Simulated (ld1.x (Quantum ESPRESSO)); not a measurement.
# A TM potential for Lu, from input to tests, part 2 of 2

Aim: build the potential from the settings below, then test how well it stands in for the atom: other configurations, scattering, ghost states and the plane-wave cutoff that it needs.

ld1.x (Quantum ESPRESSO) 7.5; PBE, scalar-relativistic. The steps go on from the part before.

### 3 Testing the new file in other configurations

Lu.test.in

```
 &input
   title='Lu', zed=71., rel=1, dft='PBE', iswitch=2,
   config='[Xe] 4f14 5d1 6s2 6p0'
 /
 &test
   file_pseudo='Lu.UPF', nconf=8,
   configts(1)='4f14 5d1 6s2 6p0',
   configts(2)='4f14 5d1 6s1 6p0',
   configts(3)='4f14 5d1 6s0 6p0',
   configts(4)='4f14 5d0 6s0 6p0',
   configts(5)='4f14 5d1 6s0 6p1',
   configts(6)='4f14 5d2 6s1 6p0',
   configts(7)='4f14 5d2 6s0 6p0',
   configts(8)='4f14 5d1 6s1 6p1'
 /
```

Started as:

```
$ ld1.x < Lu.test.in > Lu.test.out
```

Lu.test.out, the pseudopotential blocks, each with the warnings that came before it:

```text
     ---------------------- Testing the pseudopotential ----------------------

     Lu
     scalar relativistic calculation

     atomic number is 71.00   valence charge is 17.00
     dft =PBE   lsd =0 sic =0 latt =0  beta=0.20 tr2=1.0E-14
     mesh =1271 r(mesh) = 100.71756 xmin = -7.00 dx = 0.01250

     n l     nl             e AE (Ry)        e PS (Ry)    De AE-PS (Ry)
     4 3     4F   1(14.00)       -0.70733       -0.70733       -0.00000
     3 2     5D   1( 1.00)       -0.12857       -0.12857       -0.00000
     1 0     6S   1( 2.00)       -0.34244       -0.34244        0.00000
     2 1     6P   1( 0.00)       -0.09884       -0.09884        0.00000

     eps = 1.9E-15  iter =  6

     Etot =  -29126.697660 Ry,  -14563.348830 Ha, -396288.910042 eV
     Etotps =  -359.306202 Ry,    -179.653101 Ha,   -4888.609917 eV

     Ekin =     549.677353 Ry,     274.838677 Ha,    7478.741387 eV
     Encl =    -633.493703 Ry,    -316.746851 Ha,   -8619.120918 eV
     Ehrt =     267.555673 Ry,     133.777836 Ha,    3640.280380 eV
     Ecxc =    -139.116168 Ry,     -69.558084 Ha,   -1892.771896 eV
     (Ecc =     -85.180153 Ry,     -42.590076 Ha,   -1158.935020 eV)
     Epseu=    -403.929357 Ry,    -201.964678 Ha,   -5495.738869 eV

     ---------------------- End of pseudopotential test ----------------------

     Warning: n=2, l=1 expected 0 nodes, found 1
     ---------------------- Testing the pseudopotential ----------------------

     Lu
     scalar relativistic calculation

     atomic number is 71.00   valence charge is 17.00
     dft =PBE   lsd =0 sic =0 latt =0  beta=0.20 tr2=1.0E-14
     mesh =1271 r(mesh) = 100.71756 xmin = -7.00 dx = 0.01250

     n l     nl             e AE (Ry)        e PS (Ry)    De AE-PS (Ry)
     4 3     4F   1(14.00)       -1.20018       -1.19366       -0.00651  !
     3 2     5D   1( 1.00)       -0.57837       -0.57818       -0.00019
     1 0     6S   1( 1.00)       -0.75043       -0.75122        0.00079
     2 1     6P   1( 0.00)       -0.44222       -0.44796        0.00574  !

     eps = 6.5E-15  iter =  9

     Etot =  -29126.156336 Ry,  -14563.078168 Ha, -396281.544964 eV
     Etotps =  -358.764398 Ry,    -179.382199 Ha,   -4881.238298 eV
     dEtot_ae =       0.541323 Ry
     dEtot_ps =       0.541804 Ry,   Delta E=      -0.000481 Ry

     Ekin =     549.803391 Ry,     274.901696 Ha,    7480.456220 eV
     Encl =    -625.278549 Ry,    -312.639274 Ha,   -8507.348054 eV
     Ehrt =     259.595532 Ry,     129.797766 Ha,    3531.977150 eV
     Ecxc =    -138.821549 Ry,     -69.410774 Ha,   -1888.763388 eV
     (Ecc =     -85.180153 Ry,     -42.590076 Ha,   -1158.935020 eV)
     Epseu=    -404.063224 Ry,    -202.031612 Ha,   -5497.560226 eV

     ---------------------- End of pseudopotential test ----------------------

     BEWARE! Errors in PS-KS equations
     ---------------------- Testing the pseudopotential ----------------------

     Lu
     scalar relativistic calculation

     atomic number is 71.00   valence charge is 17.00
     dft =PBE   lsd =0 sic =0 latt =0  beta=0.20 tr2=1.0E-14
     mesh =1271 r(mesh) = 100.71756 xmin = -7.00 dx = 0.01250

     n l     nl             e AE (Ry)        e PS (Ry)    De AE-PS (Ry)
     4 3     4F   1(14.00)       -1.78679       -1.77812       -0.00868  !
     3 2     5D   1( 1.00)       -1.10711       -1.11028        0.00317
     1 0     6S   1( 0.00)       -1.21097       -1.21534        0.00438
     2 1     6P   1( 0.00)       -0.83773       -0.83773        0.00000

     eps = 4.9E-15  iter =  9

     Etot =  -29125.180370 Ry,  -14562.590185 Ha, -396268.266270 eV
     Etotps =  -357.785846 Ry,    -178.892923 Ha,   -4867.924428 eV
     dEtot_ae =       1.517289 Ry
     dEtot_ps =       1.520355 Ry,   Delta E=      -0.003066 Ry

     Ekin =     550.060042 Ry,     275.030021 Ha,    7483.948137 eV
     Encl =    -615.366263 Ry,    -307.683132 Ha,   -8372.484535 eV
     Ehrt =     250.583451 Ry,     125.291726 Ha,    3409.361538 eV
     Ecxc =    -138.497199 Ry,     -69.248600 Ha,   -1884.350391 eV
     (Ecc =     -85.180153 Ry,     -42.590076 Ha,   -1158.935020 eV)
     Epseu=    -404.565877 Ry,    -202.282939 Ha,   -5504.399177 eV

     ---------------------- End of pseudopotential test ----------------------

     Warning: n=1, l=0 expected 0 nodes, found 1
     ---------------------- Testing the pseudopotential ----------------------

     Lu
     scalar relativistic calculation

     atomic number is 71.00   valence charge is 17.00
     dft =PBE   lsd =0 sic =0 latt =0  beta=0.20 tr2=1.0E-14
     mesh =1271 r(mesh) = 100.71756 xmin = -7.00 dx = 0.01250

     n l     nl             e AE (Ry)        e PS (Ry)    De AE-PS (Ry)
     4 3     4F   1(14.00)       -2.66105       -2.69995        0.03890  !
     3 2     5D   1( 0.00)       -1.84397       -1.87052        0.02655  !
     1 0     6S   1( 0.00)       -1.80314       -1.80314        0.00000
     2 1     6P   1( 0.00)       -1.33444       -1.33444        0.00000

     eps = 8.8E-15  iter =  8

     Etot =  -29123.713530 Ry,  -14561.856765 Ha, -396248.308892 eV
     Etotps =  -356.305597 Ry,    -178.152798 Ha,   -4847.784609 eV
     dEtot_ae =       2.984130 Ry
     dEtot_ps =       3.000605 Ry,   Delta E=      -0.016475 Ry

     Ekin =     550.061234 Ry,     275.030617 Ha,    7483.964344 eV
     Encl =    -599.214181 Ry,    -299.607091 Ha,   -8152.724268 eV
     Ehrt =     237.246505 Ry,     118.623253 Ha,    3227.903146 eV
     Ecxc =    -137.802354 Ry,     -68.901177 Ha,   -1874.896538 eV
     (Ecc =     -85.180153 Ry,     -42.590076 Ha,   -1158.935020 eV)
     Epseu=    -406.596801 Ry,    -203.298400 Ha,   -5532.031294 eV

     ---------------------- End of pseudopotential test ----------------------

     BEWARE! Errors in PS-KS equations
     Warning: n=3, l=2 expected 0 nodes, found 1
     Warning: n=4, l=3 expected 0 nodes, found 1
     ---------------------- Testing the pseudopotential ----------------------

     Lu
     scalar relativistic calculation

     atomic number is 71.00   valence charge is 17.00
     dft =PBE   lsd =0 sic =0 latt =0  beta=0.20 tr2=1.0E-14
     mesh =1271 r(mesh) = 100.71756 xmin = -7.00 dx = 0.01250

     n l     nl             e AE (Ry)        e PS (Ry)    De AE-PS (Ry)
     4 3     4F   1(14.00)       -1.30701       -1.77812        0.47111  !
     3 2     5D   1( 1.00)       -0.65993       -1.11028        0.45035  !
     1 0     6S   1( 0.00)       -0.81108       -1.05440        0.24332  !
     2 1     6P   1( 1.00)       -0.49521       -0.76510        0.26989  !

     eps = 2.5E-16  iter = 85

     Etot =  -29125.844210 Ry,  -14562.922105 Ha, -396277.298270 eV
     Etotps =  -358.550947 Ry,    -179.275474 Ha,   -4878.334158 eV
     dEtot_ae =       0.853449 Ry
     dEtot_ps =       0.755254 Ry,   Delta E=       0.098195 Ry

     Ekin =     549.294939 Ry,     274.647470 Ha,    7473.538375 eV
     Encl =    -615.366262 Ry,    -307.683131 Ha,   -8372.484519 eV
     Ehrt =     250.583450 Ry,     125.291725 Ha,    3409.361525 eV
     Ecxc =    -138.497199 Ry,     -69.248600 Ha,   -1884.350388 eV
     (Ecc =     -85.180153 Ry,     -42.590076 Ha,   -1158.935020 eV)
     Epseu=    -404.565876 Ry,    -202.282938 Ha,   -5504.399151 eV

     ---------------------- End of pseudopotential test ----------------------

     ---------------------- Testing the pseudopotential ----------------------

     Lu
     scalar relativistic calculation

     atomic number is 71.00   valence charge is 17.00
     dft =PBE   lsd =0 sic =0 latt =0  beta=0.20 tr2=1.0E-14
     mesh =1271 r(mesh) = 100.71756 xmin = -7.00 dx = 0.01250

     n l     nl             e AE (Ry)        e PS (Ry)    De AE-PS (Ry)
     4 3     4F   1(14.00)       -0.63815       -0.62147       -0.01668  !
     3 2     5D   1( 2.00)       -0.09889       -0.09820       -0.00069
     1 0     6S   1( 1.00)       -0.32594       -0.32780        0.00186
     2 1     6P   1( 0.00)       -0.09654       -0.09839        0.00185

     eps = 4.8E-15  iter = 14

     Etot =  -29126.476717 Ry,  -14563.238359 Ha, -396285.903972 eV
     Etotps =  -359.083586 Ry,    -179.541793 Ha,   -4885.581076 eV
     dEtot_ae =       0.220942 Ry
     dEtot_ps =       0.222616 Ry,   Delta E=      -0.001674 Ry

     Ekin =     549.934877 Ry,     274.967439 Ha,    7482.245176 eV
     Encl =    -635.140028 Ry,    -317.570014 Ha,   -8641.520317 eV
     Ehrt =     268.813894 Ry,     134.406947 Ha,    3657.399353 eV
     Ecxc =    -139.213234 Ry,     -69.606617 Ha,   -1894.092536 eV
     (Ecc =     -85.180153 Ry,     -42.590076 Ha,   -1158.935020 eV)
     Epseu=    -403.479095 Ry,    -201.739548 Ha,   -5489.612752 eV

     ---------------------- End of pseudopotential test ----------------------

     BEWARE! Errors in PS-KS equations
     ---------------------- Testing the pseudopotential ----------------------

     Lu
     scalar relativistic calculation

     atomic number is 71.00   valence charge is 17.00
     dft =PBE   lsd =0 sic =0 latt =0  beta=0.20 tr2=1.0E-14
     mesh =1271 r(mesh) = 100.71756 xmin = -7.00 dx = 0.01250

     n l     nl             e AE (Ry)        e PS (Ry)    De AE-PS (Ry)
     4 3     4F   1(14.00)       -1.07155       -1.04299       -0.02855  !
     3 2     5D   1( 2.00)       -0.50032       -0.49767       -0.00265
     1 0     6S   1( 0.00)       -0.69895       -0.70137        0.00242
     2 1     6P   1( 0.00)       -0.40959       -0.41288        0.00329

     eps = 2.9E-15  iter = 14

     Etot =  -29125.970615 Ry,  -14562.985308 Ha, -396279.018100 eV
     Etotps =  -358.575147 Ry,    -179.287573 Ha,   -4878.663405 eV
     dEtot_ae =       0.727044 Ry
     dEtot_ps =       0.731055 Ry,   Delta E=      -0.004011 Ry

     Ekin =     550.071346 Ry,     275.035673 Ha,    7484.101934 eV
     Encl =    -628.089945 Ry,    -314.044973 Ha,   -8545.599051 eV
     Ehrt =     261.853824 Ry,     130.926912 Ha,    3562.702766 eV
     Ecxc =    -139.002682 Ry,     -69.501341 Ha,   -1891.227839 eV
     (Ecc =     -85.180153 Ry,     -42.590076 Ha,   -1158.935020 eV)
     Epseu=    -403.407689 Ry,    -201.703844 Ha,   -5488.641215 eV

     ---------------------- End of pseudopotential test ----------------------

     ---------------------- Testing the pseudopotential ----------------------

     Lu
     scalar relativistic calculation

     atomic number is 71.00   valence charge is 17.00
     dft =PBE   lsd =0 sic =0 latt =0  beta=0.20 tr2=1.0E-14
     mesh =1271 r(mesh) = 100.71756 xmin = -7.00 dx = 0.01250

     n l     nl             e AE (Ry)        e PS (Ry)    De AE-PS (Ry)
     4 3     4F   1(14.00)       -0.81398       -0.81578        0.00179
     3 2     5D   1( 1.00)       -0.20902       -0.21048        0.00146
     1 0     6S   1( 1.00)       -0.40451       -0.40499        0.00049
     2 1     6P   1( 1.00)       -0.14565       -0.14529       -0.00036

     eps = 6.0E-15  iter = 11

     Etot =  -29126.446353 Ry,  -14563.223176 Ha, -396285.490839 eV
     Etotps =  -359.054448 Ry,    -179.527224 Ha,   -4885.184634 eV
     dEtot_ae =       0.251307 Ry
     dEtot_ps =       0.251754 Ry,   Delta E=      -0.000447 Ry

     Ekin =     549.969985 Ry,     274.984992 Ha,    7482.722839 eV
     Encl =    -631.661859 Ry,    -315.830929 Ha,   -8594.197405 eV
     Ehrt =     265.816653 Ry,     132.908327 Ha,    3616.619808 eV
     Ecxc =    -139.025447 Ry,     -69.512723 Ha,   -1891.537564 eV
     (Ecc =     -85.180153 Ry,     -42.590076 Ha,   -1158.935020 eV)
     Epseu=    -404.153781 Ry,    -202.076890 Ha,   -5498.792313 eV

     ---------------------- End of pseudopotential test ----------------------
```

3 tests gave no usable energy difference (4f14 5d1 6s0 6p0; 4f14 5d1 6s0 6p1; 4f14 5d2 6s0 6p0).

Energies count from the reference configuration 4f14 5d1 6s2 6p0; the error is all-electron less pseudo. A star marks tests that logged a warning.

| valence configuration | charge | ΔE all-electron (eV) | error AE − PS (meV) |
| --- | --- | --- | --- |
| 4f14 5d1 6s1 6p0 * | +1 | 7.365 | -6.5 |
| 4f14 5d0 6s0 6p0 * | +3 | 40.601 | -224 |
| 4f14 5d2 6s1 6p0 | 0 | 3.006 | -23 |
| 4f14 5d1 6s1 6p1 | 0 | 3.419 | -6.1 |

### 4 Does it scatter like the atom?

Taken from the files of the generation run. The phase is arctan(r·u′/u) with u = r·R, unwrapped, with energies in Ry. A pole is an energy at which the radial function vanishes at the test radius. The pseudo phase is shifted by a multiple of π to meet the all-electron one at the reference energy. Levels narrower than the energy grid can be missing from the poles. The last column is the largest difference on the grid between −1 and +1 Ry.

| channel | radius (bohr) | reference (Ry) | poles AE | poles PS | window around the reference with phases within 0.05 rad (Ry) | largest difference near zero (rad) |
| --- | --- | --- | --- | --- | --- | --- |
| s | 4.24 | -0.34 | 0.09, 3.12 | 0.09, 2.45 | below 0.9 | 0.037 |
| p | 4.24 | -0.10 | -2.33, 0.77, 4.05 | -1.65, 0.74, 3.35 | -1.6 to 1.4 | 0.009 |
| d | 4.24 | -0.13 | 0.03, 2.10 | 0.03, 2.10 | below 3.5 | 0.009 |
| f | 4.24 | -0.71 | -0.71, 1.66, 4.28 | -0.71, 1.68, 4.43 | below 2.5 | 0.017 |

Phases (rad) along the scan:

| E (Ry) | s AE | s PS | p AE | p PS |
| --- | --- | --- | --- | --- |
| -3.00 | 1.423 | 1.423 | 1.426 | 1.427 |
| -2.52 | 1.406 | 1.406 | 1.409 | 1.412 |
| -2.04 | 1.382 | 1.381 | -1.747 | 1.390 |
| -1.56 | 1.341 | 1.341 | -1.780 | -1.776 |
| -1.08 | 1.252 | 1.252 | -1.837 | -1.837 |
| -0.60 | 0.778 | 0.777 | -1.979 | -1.980 |
| -0.12 | -1.424 | -1.425 | -2.952 | -2.952 |
| 0.36 | -1.673 | -1.679 | -4.521 | -4.525 |
| 0.84 | -1.857 | -1.894 | -4.733 | -4.742 |
| 1.32 | -2.673 | -3.413 | -4.854 | -4.887 |
| 1.80 | -4.353 | -4.516 | -5.074 | -5.358 |
| 2.28 | -4.588 | -4.677 | -6.690 | -7.493 |
| 2.76 | -4.672 | -4.775 | -7.614 | -7.754 |
| 3.24 | -4.725 | -4.966 | -7.759 | -7.840 |
| 3.72 | -4.772 | -7.314 | -7.823 | -7.900 |
| 4.20 | -4.832 | -7.736 | -7.867 | -7.973 |
| 4.68 | -4.955 | -7.817 | -7.908 | -8.151 |

### 5 Cutoff and ghost test in a Bessel basis

This step uses the generator's waves and projectors in a separate script. Basis: spherical Bessel functions vanishing at 20 bohr, q² up to the cutoff; potential fixed at the reference.

All-electron valence levels (Ry): 6s -0.3424, 6p -0.0988, 5d -0.1286, 4f -0.7073. The lowest levels of each channel (Ry) by cutoff; the last column sums, over occupied levels, occupation times the distance from the level at 400 Ry. A positive value at high cutoff is not a bound level.

| cutoff (Ry) | s #1 | s #2 | p #1 | p #2 | d #1 | f #1 | Σ f·Δε (mRy) |
| --- | --- | --- | --- | --- | --- | --- | --- |
| 8 | -3.3484 | -0.3406 | -0.1023 | -0.0911 | -0.0537 | 0.0969 | 11334.3 |
| 25 | -4.8466 | -0.3424 | -1.6346 | -0.0988 | -0.1285 | 0.0969 | 11255.7 |
| 50 | -4.8542 | -0.3424 | -1.6599 | -0.0988 | -0.1286 | 0.0969 | 11255.6 |
| 100 | -4.8547 | -0.3424 | -1.6603 | -0.0988 | -0.1286 | 0.0969 | 11255.4 |
| 180 | -4.8547 | -0.3424 | -1.6603 | -0.0988 | -0.1286 | -0.4527 | 3561.0 |
| 300 | -4.8547 | -0.3424 | -1.6603 | -0.0988 | -0.1286 | -0.7066 | 5.7 |
| 400 | -4.8547 | -0.3424 | -1.6603 | -0.0988 | -0.1286 | -0.7070 | 0.0 |

The sum stays within 10 mRy from 300 Ry and within 1 mRy only somewhere over 300 Ry. The sum leaves out empty levels, which can need more. Ghost test: ghost states, bound below the all-electron valence or empty levels of the same l: s at -66.1 eV, p at -22.6 eV.

### 6 Results

The summary covers parts 1 to 2.

| quantity | value |
| --- | --- |
| cutoffs for 10 and 1 mRy, occupied levels | 300 Ry and over 300 Ry |
| bound ghosts | s at -66.05 eV, p at -22.59 eV |
| largest test error (AE − PS) | -224 meV, for 4f14 5d0 6s0 6p0 (one of 5 tests with a warning) (3 tests unsolved) |
| largest phase difference near zero energy, channels read | 0.037 rad |

A bound ghost (s, p) makes it unfit for use: electrons can fall into a state that the atom doesn't have. By total energies transferability is poor: the largest error is 224 meV on 40.6 eV, for 4f14 5d0 6s0 6p0. Of the tests 3 gave no usable energy difference, which is a warning in itself. The potential is very hard: the looser tolerance needs 300 Ry. The tighter tolerance needs over 300 Ry, and converged work needs a cutoff nearer that. The slowest occupied level is 4f: taken alone it needs 300 Ry to come within 1 mRy, against 21 Ry for 5d. Of the channels read, s scatters worst near zero energy, by up to 0.04 rad. These are tests on the free atom; a crystal test is still owed.

Timing: the run behind this took 2.3 s on one thread of Arm Neoverse V2. The machine was shared, so the time is rough.
